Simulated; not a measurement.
Debugging vertical spin-state energies of CH₄OS₂Se, SMILES OC(S)(S)[SeH] (unnamed code through its Python package).

`spin_ch4os2se.py`:
```python
# -*- coding: utf-8 -*-
"""Gap between spin states of CH4OS2Se at one geometry."""

import warnings

import dft as az

warnings.simplefilter("ignore", az.DeckWarning)

mol = (
    az.Crystal.molecule()
    .atom("O", (0.114, 1.0109, -1.0512))
    .atom("C", (0.1976, 0.1173, -0.0299))
    .atom("S", (1.9108, -0.3859, 0.0648))
    .atom("S", (-0.7594, -1.3337, -0.3703))
    .atom("Se", (-0.3171, 0.9147, 1.6568))
    .atom("H", (-0.8923, 1.3283, -1.096))
    .atom("H", (2.0108, -0.8319, -1.2525))
    .atom("H", (-0.4067, -1.9866, 0.809))
    .atom("H", (-3.94696, 2.49878, 2.78773))
)

model = (
    mol.calculation()
    .basis(gaussian="def2-SVP")
    .functional("HF")
)
found = {}
for unpaired in [0, 2]:
    report = model.spin("collinear", total=unpaired).run().report
    s = unpaired / 2
    found[unpaired] = report["free_energy_ev"]
    print(f"2S+1 = {unpaired + 1}: E = {found[unpaired]:.5f} eV, <S^2> = {abs(report['mean_field']['state']['spin_squared']):.3f} (pure state {s * (s + 1):.2f})")
lowest = min(found, key=found.get)
for unpaired, e in found.items():
    print(f"multiplicity {unpaired + 1}: {96.485332 * (e - found[lowest]):.1f} kJ/mol above the lowest")
```

```console
$ python spin_ch4os2se.py
2S+1 = 1: E = -90047.23965 eV, <S^2> = 1.009 (pure state 0.00)
2S+1 = 3: E = -90047.23944 eV, <S^2> = 2.009 (pure state 2.00)
multiplicity 1: 0.0 kJ/mol above the lowest
multiplicity 3: 0.0 kJ/mol above the lowest
```

No error stopped it. What is wrong with the input all the same?

The fault: one atom is pulled far from the rest. The change:

```diff
--- before
+++ after
@@ -19,3 +19,3 @@
     .atom("H", (-0.4067, -1.9866, 0.809))
-    .atom("H", (-3.94696, 2.49878, 2.78773))
+    .atom("H", (-1.7691, 1.1206, 1.2523))
 )
```

The mended script runs so:

```console
$ python spin_ch4os2se.py
2S+1 = 1: E = -90049.53562 eV, <S^2> = 0.000 (pure state 0.00)
2S+1 = 3: E = -90045.36997 eV, <S^2> = 2.024 (pure state 2.00)
multiplicity 1: 0.0 kJ/mol above the lowest
multiplicity 3: 401.9 kJ/mol above the lowest
```

Notes:
- Total energies depend on the basis set; only differences at equal settings carry meaning.
- The geometry is a force-field or estimated start, not a minimum of this method, and the basis set is short of its limit. All parts are taken at fixed geometry, without zero-point energy.
- Hartree-Fock leaves correlation out, so it favours high-spin states too much.
- Wall time of the script: 68 s on 1 thread of Arm Neoverse N1 (shared host), peak memory 0.58 GiB.
